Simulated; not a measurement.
# CdBr2: the cost of one run

Method: DFT PBEsol, scalar-relativistic, plane waves, PAW.

The COD entry's cell or inner coordinates are ideal or old and differ from later refinements, so a difference from it is no clean test against experiment.

1 further run of the same task is left out (set aside as unsound or not needed).

## 1. The starting structure

Symmetry: R-3m, No. 166, trigonal system. The conventional cell has a = 3.969 Å, b = 3.969 Å, c = 19.709 Å, α = 90.00°, β = 90.00°, γ = 120.00°. Around Cd (site symmetry -3m) lie 6 Br at 2.77 Å. Br (site symmetry 3m) is surrounded by 3 Cd at 2.77 Å.

As a file:

```
CELL_PARAMETERS angstrom
1.98471 1.14587 6.56973
-1.98471 1.14587 6.56973
0.00000 -2.29174 6.56973
ATOMIC_POSITIONS crystal
Cd 0.00000 0.00000 0.00000
Br 0.25451 0.25451 0.25451
Br 0.74549 0.74549 0.74549
```

This cell was relaxed beforehand with the same method: volume 29.88 Å³/atom, gap on the mesh 2.86 eV.

## 2. The reference cell

The reference gives a free energy of -13659.5812 eV, pressure 0.00 GPa, largest force 0.000 eV/Å and gap on the mesh 2.86 eV. It was computed beforehand with the settings of the runs below.

## 3. The scan: energy and stress against strain

The cell is strained by ε times the Voigt pattern (0, 0, 1, 0, 0, 0) (xx, yy, zz, yz, xz, xy; engineering shear), with fractional coordinates fixed (clamped ions). The stress on the pattern is the sum of the stress components weighted by it, tension positive.

## 4. Point ε = -0.1500

Contents of input.yaml:

```yaml
crystal:
  lattice:
    - [1.9847052849, 1.1458701305, 5.5842686961]
    - [-1.9847052849, 1.1458701305, 5.5842686961]
    - [0.0, -2.2917402609, 5.5842686961]
  atoms:
    - { symbol: Cd, position: [0.0, 0.0, 0.0] }
    - { symbol: Br, position: [0.2545111937, 0.2545111937, 0.2545111937] }
    - { symbol: Br, position: [0.7454888063, 0.7454888063, 0.7454888063] }
basis:
  ecutwfc: 420
kpoints:
  mp_grid: { grid: [9, 9, 9] }
hamiltonian:
  xc: pbesol
scf:
  occupations: { method: gaussian, width: 0.05 }
output:
  forces: true
  stress: true
  eigenvalues: true
```

What time and memory should one allow on 1 thread of an Arm CPU, shared host?

About 7.2 s, with a peak of 0.39 GiB.
